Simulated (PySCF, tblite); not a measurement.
# C28H14: electronic excitations, NMR shifts

Aim: compute the electronic excitations, NMR shifts of C28H14 (`c1cc2cc3cccc4c5cccc6cc7cccc8c(c1)c2c(c34)c(c78)c65`).

Programs: tblite 0.8.0 and PySCF 2.14.0, with routines of our own; each step states its level. All values are computed. Atoms count from 0.

## 1. The starting structure

42 atoms, charge 0, multiplicity 1; geometry from: force field, distance geometry or constructed start.

## 2. Optimising the geometry with GFN2-xTB

What the job is given:

```
{"job": {"kind": "relax", "xc": "GFN2-xTB", "basis": "xTB"}, "charge": 0, "multiplicity": 1}
C     -3.904800    -2.464500     0.405600
C     -2.793100    -3.254000     0.219200
C     -1.522700    -2.674800     0.086500
C     -0.412000    -3.484900    -0.102300
C      0.864800    -2.946800    -0.237000
C      1.955000    -3.798900    -0.423100
C      3.233200    -3.276000    -0.568700
C      3.424400    -1.895000    -0.529200
C      2.350500    -0.990100    -0.351000
C      2.512500     0.432300    -0.309900
C      3.769600     1.075800    -0.450800
C      3.907100     2.460700    -0.407200
C      2.786500     3.257300    -0.221100
C      1.530200     2.672000    -0.088200
C      0.409000     3.494400     0.096300
C     -0.867600     2.946200     0.246700
C     -1.958000     3.800300     0.421400
C     -3.234100     3.274300     0.564400
C     -3.421600     1.899500     0.533200
C     -2.345000     0.988900     0.353300
C     -2.517500    -0.429400     0.313000
C     -3.772500    -1.075500     0.448500
C     -1.374500    -1.257500     0.133100
C     -0.086600    -0.703900    -0.020800
C      1.048200    -1.536200    -0.202800
C      0.076400     0.698600     0.021800
C     -1.047000     1.541100     0.203100
C      1.377300     1.262600    -0.125300
H     -4.890200    -2.916400     0.514400
H     -2.910000    -4.336700     0.198900
H     -0.535100    -4.569700    -0.127100
H      1.823100    -4.876200    -0.449200
H      4.081500    -3.940600    -0.707300
H      4.443700    -1.547700    -0.645900
H      4.684600     0.506900    -0.596300
H      4.891300     2.919000    -0.519300
H      2.910400     4.337200    -0.199600
H      0.539600     4.572800     0.123400
H     -1.824100     4.873600     0.449300
H     -4.087400     3.944000     0.706600
H     -4.441700     1.544000     0.653300
H     -4.677500    -0.510700     0.596700
```

Command:

```
$ OMP_NUM_THREADS=2 python large_run.py task.json out
```

One launch serves the whole session: the jobs run in the order shown.

What it wrote:

```text
step      E/eV     max force
  0   -1827.55596    1.738
  1   -1827.72390    0.520
  2   -1827.74632    0.206
  3   -1827.75454    0.155
  4   -1827.75870    0.137
  5   -1827.76418    0.127
  6   -1827.77103    0.133
  7   -1827.77567    0.099
  8   -1827.77834    0.101
  9   -1827.78021    0.085
 10   -1827.78167    0.064
 11   -1827.78254    0.039
 12   -1827.78302    0.043
 13   -1827.78347    0.042
 14   -1827.78393    0.043
 15   -1827.78427    0.032
 16   -1827.78445    0.018
```

Step by step:

```csv
step,energy from step 0 (eV),largest force (eV/Å)
0,0.0000,1.7375
1,-0.1679,0.5198
2,-0.1904,0.2067
3,-0.1986,0.1551
4,-0.2027,0.1369
5,-0.2082,0.1273
6,-0.2151,0.1329
7,-0.2197,0.0992
8,-0.2224,0.1008
9,-0.2242,0.0850
10,-0.2257,0.0646
11,-0.2266,0.0397
12,-0.2271,0.0424
13,-0.2275,0.0422
14,-0.2280,0.0432
15,-0.2283,0.0320
16,-0.2285,0.0179
```

Distances of close pairs at the start and the end, largest changes first:

```csv
bond,before (Å),after (Å),change (Å)
C18–C19,1.421,1.384,-0.037
C9–C10,1.419,1.384,-0.035
C20–C21,1.418,1.384,-0.034
C7–C8,1.416,1.384,-0.031
C19–C20,1.429,1.455,+0.026
C5–C6,1.389,1.364,-0.024
C11–C12,1.387,1.364,-0.023
C16–C17,1.388,1.365,-0.023
```

The final coordinates are the input of the step that follows.

## 3. Infrared spectrum with GFN2-xTB

What the job is given:

```
{"job": {"kind": "ir", "xc": "GFN2-xTB", "basis": "xTB"}, "charge": 0, "multiplicity": 1}
C     -3.903353    -2.439446     0.406647
C     -2.818127    -3.247456     0.229440
C     -1.529413    -2.686006     0.084544
C     -0.412010    -3.496164    -0.096890
C      0.864065    -2.958862    -0.241908
C      1.988250    -3.795032    -0.425392
C      3.232447    -3.252796    -0.564775
C      3.409461    -1.867286    -0.527244
C      2.346296    -0.998745    -0.349895
C      2.516196     0.445590    -0.310888
C      3.752880     1.051827    -0.448281
C      3.902755     2.440295    -0.408411
C      2.817408     3.247793    -0.230921
C      1.529013     2.686942    -0.084370
C      0.411653     3.497219     0.096770
C     -0.864186     2.959512     0.241854
C     -1.988378     3.795556     0.425679
C     -3.232948     3.253694     0.565690
C     -3.409713     1.868030     0.529480
C     -2.346096     0.999786     0.352702
C     -2.515849    -0.444656     0.313541
C     -3.753052    -1.050820     0.448811
C     -1.370161    -1.268460     0.126640
C     -0.083279    -0.711611    -0.017778
C      1.039639    -1.543261    -0.202196
C      0.084083     0.712449     0.020065
C     -1.039076     1.543838     0.204619
C      1.370563     1.269513    -0.125178
H     -4.889699    -2.865953     0.518214
H     -2.920207    -4.322446     0.195754
H     -0.538570    -4.569467    -0.127472
H      1.837734    -4.864345    -0.452907
H      4.093842    -3.889594    -0.705382
H      4.412765    -1.490443    -0.641632
H      4.641952     0.459640    -0.591523
H      4.888931     2.866537    -0.521091
H      2.919665     4.322324    -0.198667
H      0.537923     4.570590     0.125084
H     -1.837966     4.864864     0.450152
H     -4.094395     3.890549     0.706029
H     -4.412838     1.490578     0.646252
H     -4.642375    -0.458361     0.591457
```

What it wrote:

```text
mode    cm-1     km/mol
  1      23.6      0.02
  2      68.9      0.21
  3      69.7      0.00
  4     100.0      1.25
  5     131.3      0.25
  6     155.3      0.01
  7     222.7      0.14
  8     233.8      0.05
  9     254.2      0.15
 10     282.8      0.01
 11     288.0      0.01
 12     301.1      0.00
 13     319.2      0.02
 14     319.6      2.38
 15     334.7      0.00
 16     351.2      0.00
 17     372.1      0.68
 18     436.7      0.70
 19     453.4      0.05
 20     456.4      0.09
 21     459.5      0.02
 22     474.9      0.02
 23     491.9      0.13
 24     492.7      0.03
 25     496.3      0.00
 26     503.6      3.46
 27     529.3      0.48
 28     553.6      0.41
 29     559.8      0.00
 30     589.1      0.19
 31     605.4      0.03
 32     607.3      0.04
 33     618.2      0.11
 34     629.1      0.00
 35     635.5      0.01
 36     650.1      1.10
 37     698.3      0.06
 38     718.4      0.03
 39     722.6      0.02
 40     734.0      0.22
 41     749.7      0.07
 42     761.2      0.28
 43     762.7     42.52
 44     781.5      0.32
 45     782.8      0.02
 46     789.3      1.18
 47     809.0      0.95
 48     838.3      0.04
 49     840.7     41.92
 50     867.6      0.03
 51     871.4      0.20
 52     876.7      0.95
 53     878.4      5.14
 54     880.9      2.03
 55     883.9      0.73
 56     886.7      0.00
 57     919.1      0.67
 58     919.5      0.28
 59     921.0      0.08
 60     921.4      0.00
 61     966.9      0.00
 62    1031.5      0.01
 63    1036.9      0.72
 64    1108.1      0.02
 65    1115.8      0.12
 66    1117.7      0.04
 67    1143.7      3.57
 68    1146.8      0.04
 69    1169.0      0.02
 70    1174.2      2.36
 71    1175.5      0.01
 72    1181.7      1.68
 73    1201.3      0.65
 74    1208.1      0.02
 75    1215.1      0.92
 76    1223.8      0.02
 77    1276.1      0.04
 78    1283.6     11.18
 79    1296.8      1.28
 80    1303.7     11.54
 81    1325.3      0.00
 82    1328.6      2.65
 83    1335.2      0.01
 84    1349.6      0.36
 85    1350.2      0.01
 86    1359.4      0.04
 87    1392.6      0.01
 88    1399.0      0.01
 89    1407.7      0.26
 90    1415.4      0.00
 91    1418.2      0.52
 92    1420.9      0.18
 93    1442.7      0.28
 94    1445.4      0.02
 95    1478.0      0.01
 96    1482.3      1.89
 97    1488.3      0.17
 98    1517.4      0.01
 99    1541.4      0.02
100    1548.5      0.06
101    1562.8      1.48
102    1566.4      0.07
103    1579.1      0.00
104    1580.2      0.83
105    1595.3      0.01
106    1598.8      5.94
107    3067.8     11.65
108    3068.4      6.87
109    3072.3      8.23
110    3073.2     22.71
111    3073.6      0.14
112    3075.6     13.35
113    3084.0     65.75
114    3085.4    232.39
115    3085.9     44.28
116    3088.2     86.67
117    3099.7      2.80
118    3102.5      3.32
119    3111.6     88.61
120    3114.5     68.74
```

Which atoms move in the most intense modes:

```csv
cm⁻¹,km/mol,atoms
763,42.5,
841,41.9,"H30 29 %, H37 27 %"
3084,65.8,"H29 37 %, H28 29 %"
3085,232.4,"H31 41 %, H32 23 %, H38 13 %"
3086,44.3,"H38 35 %, H39 18 %"
3088,86.7,"H36 52 %, H35 25 %"
3112,88.6,"H41 45 %, H40 44 %"
3114,68.7,"H34 45 %, H33 44 %"
```

## 4. Electronic excitations: TDDFT PBE0/def2-SVP

The job, as its differences from that of step 3:

```diff
@@ -1,2 +1,2 @@
-{"job": {"kind": "ir", "xc": "GFN2-xTB", "basis": "xTB"}, "charge": 0, "multiplicity": 1}
+{"job": {"kind": "uv", "basis": "def2-SVP", "grid": 1, "kgrid": 0, "vcut": 1.5, "nstates": 6, "ntriplets": 2, "tda": false, "delta": ["ip_vertical"], "pop": true, "xc": "PBE0"}, "charge": 0, "multiplicity": 1}
 C     -3.903353    -2.439446     0.406647
```

With the program's defaults for keys left out, this is: TDDFT PBE0/def2-SVP, vertical, gas phase, core orbitals frozen in the response, virtual orbitals cut by energy.

What it wrote:

```text
start: PBE on a coarse grid of 36579 points
cycle   1  E = -1072.9953578537  dE =  4.977e+00  |g| = 7.547e-01  |ddm| = 1.220e+01
cycle   2  E = -1072.9396566530  dE =  5.570e-02  |g| = 8.984e-01  |ddm| = 3.058e+00
cycle   3  E = -1073.1569188339  dE = -2.173e-01  |g| = 2.425e-01  |ddm| = 1.778e+00
cycle   4  E = -1073.1677611598  dE = -1.084e-02  |g| = 1.390e-01  |ddm| = 5.154e-01
cycle   5  E = -1073.1736203367  dE = -5.859e-03  |g| = 3.552e-02  |ddm| = 2.876e-01
cycle   6  E = -1073.1738495092  dE = -2.292e-04  |g| = 1.907e-02  |ddm| = 7.396e-02
cycle   7  E = -1073.1737928100  dE =  5.670e-05  |g| = 2.099e-02  |ddm| = 6.809e-02
cycle   8  E = -1073.1739794287  dE = -1.866e-04  |g| = 5.011e-03  |ddm| = 4.525e-02
final grid: 161160 points
cycle   9  E = -1073.4938883487  dE = -1.232e-02  |g| = 4.914e-02  |ddm| = 2.975e+00
cycle  10  E = -1073.4938218789  dE =  6.647e-05  |g| = 5.082e-02  |ddm| = 1.663e-01
cycle  11  E = -1073.4944446581  dE = -6.228e-04  |g| = 2.550e-02  |ddm| = 1.261e-01
cycle  12  E = -1073.4946604541  dE = -2.158e-04  |g| = 4.755e-03  |ddm| = 4.518e-02
cycle  13  E = -1073.4946664984  dE = -6.044e-06  |g| = 3.071e-03  |ddm| = 1.291e-02
cycle  14  E = -1073.4946708477  dE = -4.349e-06  |g| = 7.017e-04  |ddm| = 5.288e-03
cycle  15  E = -1073.4946693358  dE =  1.512e-06  |g| = 4.214e-04  |ddm| = 1.987e-03
cycle  16  E = -1073.4946683575  dE =  9.783e-07  |g| = 1.326e-04  |ddm| = 8.690e-04
cycle  17  E = -1073.4946710879  dE = -2.730e-06  |g| = 5.898e-05  |ddm| = 5.949e-04
converged SCF energy = -1073.4946710879
Vertical ionisation energy (delta-SCF) = 5.9533 eV   <S^2> = 0.794

Static polarisability (au): isotropic 363.298, principal 108.991 453.371 527.530

Singlet excitations
state   eV       nm        f      main configurations
  1   1.7889    693.1   0.25643   H->L 0.99
  2   2.9424    421.4   0.00000   H->L+1 0.58, H-1->L 0.33
  3   3.0750    403.2   0.00000   H-1->L 0.58, H->L+1 0.22, H->L+2 0.16
  4   3.2502    381.5   0.00000   H->L+2 0.54, H-3->L 0.31, H->L+1 0.14
  5   3.2835    377.6   0.00000   H->L+3 0.65, H-2->L 0.34
  6   3.5698    347.3   0.00810   H-4->L 0.58, H->L+4 0.40

Triplet excitations (Tamm-Dancoff, eV): 0.7037 2.2083
```

Wall time 2.1 min (2 threads of Intel Xeon 6975P-C, shared host); peak memory 1.6 GiB.

The orbitals next to the gap, with their largest atomic shares:

```csv
orbital,eV,atoms
HOMO−4,-7.25,"C15 7 %, C13 7 %, C4 7 %"
HOMO−3,-7.10,"C2 7 %, C4 7 %, C13 7 %"
HOMO−2,-6.93,"C23 9 %, C25 9 %, C3 7 %"
HOMO−1,-6.57,"C16 8 %, C1 8 %, C5 8 %"
HOMO,-4.80,"C14 11 %, C3 11 %, C21 6 %"
LUMO,-2.79,"C14 10 %, C3 10 %, C21 7 %"
LUMO+1,-1.01,"C1 7 %, C5 7 %, C16 7 %"
LUMO+2,-0.72,"C4 7 %, C15 7 %, C2 7 %"
LUMO+3,-0.72,"C23 10 %, C25 10 %, C0 6 %"
```

With each of the 6 states as a Gaussian band of 0.4 eV half-width at 1/e, the curve within the window shown has maxima at 693 nm (ε 10,000), 347 nm (ε 330) L/(mol cm). Beyond the last state computed it falls off for lack of states. The curve at chosen wavelengths:

```json
{"nm": "320", "ε (L/mol/cm)": "187"}
{"nm": "349", "ε (L/mol/cm)": "327"}
{"nm": "378", "ε (L/mol/cm)": "192"}
{"nm": "407", "ε (L/mol/cm)": "59"}
{"nm": "436", "ε (L/mol/cm)": "22"}
{"nm": "464", "ε (L/mol/cm)": "83"}
{"nm": "493", "ε (L/mol/cm)": "392"}
{"nm": "522", "ε (L/mol/cm)": "1227"}
{"nm": "551", "ε (L/mol/cm)": "2772"}
{"nm": "580", "ε (L/mol/cm)": "4885"}
{"nm": "609", "ε (L/mol/cm)": "7120"}
{"nm": "638", "ε (L/mol/cm)": "8966"}
{"nm": "667", "ε (L/mol/cm)": "10080"}
{"nm": "695", "ε (L/mol/cm)": "10381"}
{"nm": "724", "ε (L/mol/cm)": "10002"}
{"nm": "753", "ε (L/mol/cm)": "9134"}
{"nm": "782", "ε (L/mol/cm)": "8001"}
{"nm": "811", "ε (L/mol/cm)": "6786"}
{"nm": "840", "ε (L/mol/cm)": "5616"}
{"nm": "869", "ε (L/mol/cm)": "4561"}
{"nm": "898", "ε (L/mol/cm)": "3653"}
{"nm": "926", "ε (L/mol/cm)": "2920"}
{"nm": "955", "ε (L/mol/cm)": "2299"}
{"nm": "984", "ε (L/mol/cm)": "1801"}
{"nm": "1013", "ε (L/mol/cm)": "1408"}
{"nm": "1042", "ε (L/mol/cm)": "1099"}
```

Leading natural transition orbitals of singlet state 1: the hole lies on C3, C14 about 9 % each; the particle on C3, C14 about 8 % each.

Further results of this job:

```csv
property,computed
dipole moment (D),0.00
polarisability (Å³),53.84
HOMO–LUMO gap (eV),2.01
−ε(HOMO) (eV),4.80
```

Orbitals, density, ELF and potential are computed afterwards from the orbital file.

Frontier orbitals at PBE0/def2-SVP, with the share of their density that lies nearest to each atom:

```csv
orbital,energy (eV),lies on
HOMO,-4.80,"C3, C14 about 10 % each"
LUMO,-2.79,"C3, C14 about 9 % each"
```

ELF in a plane through or near 42 of the atoms.

Values, 10 rows by 14 columns:
```
0.00 0.00 0.00 0.00 0.00 0.00 0.00 0.00 0.00 0.00 0.00 0.00 0.00 0.00
0.00 0.00 0.00 0.00 0.77 0.52 0.14 0.87 0.01 0.94 0.15 0.00 0.00 0.00
0.00 0.01 0.97 0.30 0.74 0.69 0.39 0.93 0.10 0.93 0.17 0.92 0.59 0.00
0.00 0.00 0.43 0.40 0.54 0.58 0.44 0.41 0.44 0.29 0.41 0.58 0.07 0.00
0.00 0.04 0.99 0.62 0.89 0.88 0.68 0.50 0.14 0.33 0.28 1.00 0.86 0.00
0.00 0.01 0.71 0.52 0.53 0.53 0.49 0.28 0.29 0.21 0.38 0.84 0.29 0.00
0.00 0.00 0.25 0.62 0.46 0.54 0.64 0.17 0.65 0.12 0.53 0.42 0.03 0.00
0.00 0.03 1.00 0.87 0.70 0.87 0.83 0.46 0.63 0.72 0.66 1.00 0.91 0.00
0.00 0.00 0.05 0.01 0.96 0.90 0.51 1.00 0.04 1.00 0.34 0.04 0.00 0.00
0.00 0.00 0.00 0.00 0.00 0.00 0.00 0.00 0.00 0.00 0.00 0.00 0.00 0.00
```
The map spans 14.4 Å across and 14.5 Å up, centred on the molecule. Atoms in the plane (x, y in Å): C0 (3.6, 2.9), C1 (2.4, 3.5), C2 (1.2, 2.8), C3 (0.0, 3.5), C4 (-1.2, 2.8), C5 (-2.4, 3.5), C6 (-3.6, 2.9), C7 (-3.6, 1.5), C8 (-2.5, 0.7), C9 (-2.5, -0.7), C10 (-3.6, -1.5), C11 (-3.6, -2.9), C12 (-2.4, -3.5), C13 (-1.2, -2.8), C14 (0.0, -3.5), C15 (1.2, -2.8), C16 (2.4, -3.5), C17 (3.6, -2.9), C18 (3.6, -1.5), C19 (2.5, -0.7), C20 (2.5, 0.7), C21 (3.6, 1.5), C22 (1.2, 1.4), C23 (0.0, 0.7), C24 (-1.2, 1.4), C25 (0.0, -0.7), C26 (1.2, -1.4), C27 (-1.2, -1.4), H28 (4.6, 3.4), H29 (2.4, 4.6), H30 (0.0, 4.6), H31 (-2.4, 4.6), H32 (-4.6, 3.4), H33 (-4.6, 1.0), H34 (-4.6, -1.0), H35 (-4.6, -3.4), H36 (-2.4, -4.6), H37 (0.0, -4.6), H38 (2.4, -4.6), H39 (4.6, -3.4), H40 (4.6, -1.0), H41 (4.6, 1.0).

log10 of the density (e/Å³) in the same plane.

Values, 10 rows by 14 columns:
```
-4.0 -4.0 -4.0 -4.0 -4.0 -4.0 -4.0 -4.0 -4.0 -4.0 -4.0 -4.0 -4.0 -4.0
-4.0 -4.0 -3.8 -3.0 -1.7 -1.8 -2.0 -1.6 -2.2 -1.5 -2.3 -3.6 -4.0 -4.0
-4.0 -3.0 -1.3 -1.0 -0.2 -0.2 -0.5  0.2 -0.8  0.3 -0.7 -1.0 -2.1 -3.7
-4.0 -2.9 -1.0  0.3  0.0  0.0  0.2 -0.3  0.8 -0.3  0.7 -0.4 -1.9 -3.7
-4.0 -2.6 -0.4  0.3  0.3  0.3  0.3  0.2  0.5  0.2  0.4  0.2 -1.5 -3.4
-4.0 -2.7 -0.8 -0.6  0.1 -0.1 -0.2  0.4 -0.4  0.5 -0.3 -0.5 -1.7 -3.4
-4.0 -2.9 -1.1  0.2 -0.1 -0.1  0.1 -0.5  0.3 -0.6  0.3 -0.5 -2.0 -3.7
-4.0 -2.7 -0.4  0.1  0.3  0.2  0.1  1.0  0.1  1.9  0.1  0.2 -1.5 -3.5
-4.0 -3.7 -2.6 -2.2 -0.7 -0.7 -1.0 -0.2 -1.4 -0.1 -1.4 -2.3 -3.1 -4.0
-4.0 -4.0 -4.0 -4.0 -3.3 -3.3 -3.3 -3.2 -3.4 -3.2 -3.6 -4.0 -4.0 -4.0
```
The map spans 14.4 Å across and 14.5 Å up, centred on the molecule. Atoms in the plane (x, y in Å): C0 (3.6, 2.9), C1 (2.4, 3.5), C2 (1.2, 2.8), C3 (0.0, 3.5), C4 (-1.2, 2.8), C5 (-2.4, 3.5), C6 (-3.6, 2.9), C7 (-3.6, 1.5), C8 (-2.5, 0.7), C9 (-2.5, -0.7), C10 (-3.6, -1.5), C11 (-3.6, -2.9), C12 (-2.4, -3.5), C13 (-1.2, -2.8), C14 (0.0, -3.5), C15 (1.2, -2.8), C16 (2.4, -3.5), C17 (3.6, -2.9), C18 (3.6, -1.5), C19 (2.5, -0.7), C20 (2.5, 0.7), C21 (3.6, 1.5), C22 (1.2, 1.4), C23 (0.0, 0.7), C24 (-1.2, 1.4), C25 (0.0, -0.7), C26 (1.2, -1.4), C27 (-1.2, -1.4), H28 (4.6, 3.4), H29 (2.4, 4.6), H30 (0.0, 4.6), H31 (-2.4, 4.6), H32 (-4.6, 3.4), H33 (-4.6, 1.0), H34 (-4.6, -1.0), H35 (-4.6, -3.4), H36 (-2.4, -4.6), H37 (0.0, -4.6), H38 (2.4, -4.6), H39 (4.6, -3.4), H40 (4.6, -1.0), H41 (4.6, 1.0).

On the surface of density 0.002 e/bohr³ the electrostatic potential runs from -0.60 V near C11 to 1.01 V near H40.

(Continued in part 2 of 2.)
